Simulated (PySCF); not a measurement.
# O2Zr: levels of theory, part 2 of 4

Aim: for O2Zr, compare levels of theory; the runs are relaxation and vibrations and intensities.

PySCF 2.14.0; relaxation, HF, def2-tzvpd, and further levels as typed in the inputs. Earlier steps stand in the parts before.

**3. Vibrations and intensities: vibrations and intensities, HF, def2-tzvpd**

It takes the final geometry of step 2.

The input, run.py:

```python
from pyscf import gto, scf
from pyscf.hessian import thermo
import numpy as np
mol = gto.M(atom="mol.xyz", basis="def2-tzvpd", verbose=4)
mol.set(ecp='def2-tzvpd').build()
mf = scf.RHF(mol).run(conv_tol=1e-9)
mol.verbose = 0; x = mol.atom_coords(); n = x.size; h = np.zeros((n, n + 3))
def point(d):
    m = mol.set_geom_(x + d.reshape(-1, 3), unit="Bohr", inplace=False); s = scf.RHF(m)
    s.run(mf.make_rdm1(), conv_tol=1e-10); g = s.nuc_grad_method()
    return np.append(g.kernel(), s.dip_moment(unit="AU", verbose=0))
for k in range(n): d = np.zeros(n); d[k] = 0.01; h[k] = (point(d) - point(-d)) / 0.02
H = (h[:, :n] + h[:, :n].T) / 2
f = thermo.harmonic_analysis(mol, H.reshape(mol.natm, 3, mol.natm, 3).transpose(0, 2, 1, 3))
print("harmonic vibrations: frequency (1/cm), infrared intensity (km/mol)")
for w, q in zip(f["freq_wavenumber"], f["norm_mode"]): t = q.ravel() @ h[:, n:]; print(f"  {w.real - w.imag:9.2f} {974.88 * t @ t:9.2f}")
```

Run with:

```console
python run.py
```

Log:

```text
[INPUT] num. atoms = 3
[INPUT] num. electrons = 56
[INPUT] charge = 0
[INPUT] spin (= nelec alpha-beta = 2S) = 0
[INPUT] symmetry False subgroup None
[INPUT] Mole.unit = angstrom
[INPUT] Symbol           X                Y                Z      unit          X                Y                Z       unit  Magmom
[INPUT]  1 Zr     0.000000000000   0.000000000000   0.058707850000 AA    0.000000000000   0.000000000000   0.110941757862 Bohr   0.0
[INPUT]  2 O      1.466843210000   0.000000000000   1.020646080000 AA    2.771931934578   0.000000000000   1.928741561311 Bohr   0.0
[INPUT]  3 O     -1.466843210000   0.000000000000   1.020646080000 AA   -2.771931934578   0.000000000000   1.928741561311 Bohr   0.0

nuclear repulsion = 204.616872221831
number of shells = 42
number of NR pGTOs = 170
number of NR cGTOs = 120
basis = def2-tzvpd
ecp = {}

WARN: ECP not specified. The basis set def2-tzvpd include an ECP. Recommended ECP: def2-TZVPD.

******** <class 'pyscf.scf.hf.RHF'> ********
method = RHF
initial guess = minao
damping factor = 0
level_shift factor = 0
DIIS = <class 'pyscf.scf.diis.CDIIS'>
diis_start_cycle = 1
diis_space = 8
diis_damp = 0
SCF conv_tol = 1e-09
SCF conv_tol_grad = None
SCF max_cycles = 50
direct_scf = True
direct_scf_tol = 1e-13
Set gradient conv threshold to 3.16228e-05
Initial guess from minao.
init E= -190.336611922319
  HOMO = -0.669285294842819  LUMO = -0.358294386033048  gap/eV = 8.46249
cycle= 1 E= -196.037185629154  delta_E= -5.7  |g|= 1.23  |ddm|= 5.25
  HOMO = -0.172909987232501  LUMO = -0.0822850978223073  gap/eV = 2.46603
cycle= 2 E= -195.911913099195  delta_E= 0.125  |g|= 1.48  |ddm|= 1.44
  HOMO = -0.370515276751678  LUMO = -0.033053666186408  gap/eV = 9.18280
cycle= 3 E= -196.324831448549  delta_E= -0.413  |g|= 0.129  |ddm|= 0.84
  HOMO = -0.385803877331306  LUMO = -0.0457868128998911  gap/eV = 9.25234
cycle= 4 E= -196.329253622652  delta_E= -0.00442  |g|= 0.0306  |ddm|= 0.133
  HOMO = -0.384960208130636  LUMO = -0.0433959542784237  gap/eV = 9.29444
cycle= 5 E= -196.32970106146  delta_E= -0.000447  |g|= 0.01  |ddm|= 0.0437
  HOMO = -0.38661161630943  LUMO = -0.0428072094886609  gap/eV = 9.35539
cycle= 6 E= -196.329823093728  delta_E= -0.000122  |g|= 0.00422  |ddm|= 0.0284
  HOMO = -0.387471018120491  LUMO = -0.0429834247154588  gap/eV = 9.37398
cycle= 7 E= -196.329847804889  delta_E= -2.47e-05  |g|= 0.00127  |ddm|= 0.0154
  HOMO = -0.387752301336622  LUMO = -0.0429350682976946  gap/eV = 9.38295
cycle= 8 E= -196.329849818999  delta_E= -2.01e-06  |g|= 0.000305  |ddm|= 0.00437
  HOMO = -0.387821800992672  LUMO = -0.0429248991884492  gap/eV = 9.38512
cycle= 9 E= -196.32984992396  delta_E= -1.05e-07  |g|= 0.000104  |ddm|= 0.000728
  HOMO = -0.38782978843909  LUMO = -0.042923333463829  gap/eV = 9.38538
cycle= 10 E= -196.329849937237  delta_E= -1.33e-08  |g|= 3.32e-05  |ddm|= 0.000295
  HOMO = -0.387828347012085  LUMO = -0.042924112063556  gap/eV = 9.38532
cycle= 11 E= -196.329849938583  delta_E= -1.35e-09  |g|= 8.21e-06  |ddm|= 9.13e-05
  HOMO = -0.387829508445463  LUMO = -0.0429241475725917  gap/eV = 9.38535
cycle= 12 E= -196.329849938679  delta_E= -9.55e-11  |g|= 3.7e-06  |ddm|= 2.12e-05
  HOMO = -0.387828587285732  LUMO = -0.0429242746247525  gap/eV = 9.38532
Extra cycle  E= -196.32984993869  delta_E= -1.14e-11  |g|= 2.77e-06  |ddm|= 5.14e-06
converged SCF energy = -196.32984993869
harmonic vibrations: frequency (1/cm), infrared intensity (km/mol)
     300.11     30.67
     921.34    673.23
    1015.75    103.94
```

Wall time 1.8 min (2 threads of Intel Xeon Platinum 8488C (Sapphire Rapids), shared host).

Harmonic frequencies from the force constants, with isotope-averaged masses (PySCF's default) and rigid motions projected out (i: imaginary):

| mode | cm⁻¹ | IR (km/mol) |
| --- | --- | --- |
| 1 | 300 | 30.7 |
| 2 | 921 | 673.2 |
| 3 | 1016 | 103.9 |

(Part 2 of 4 ends here.)
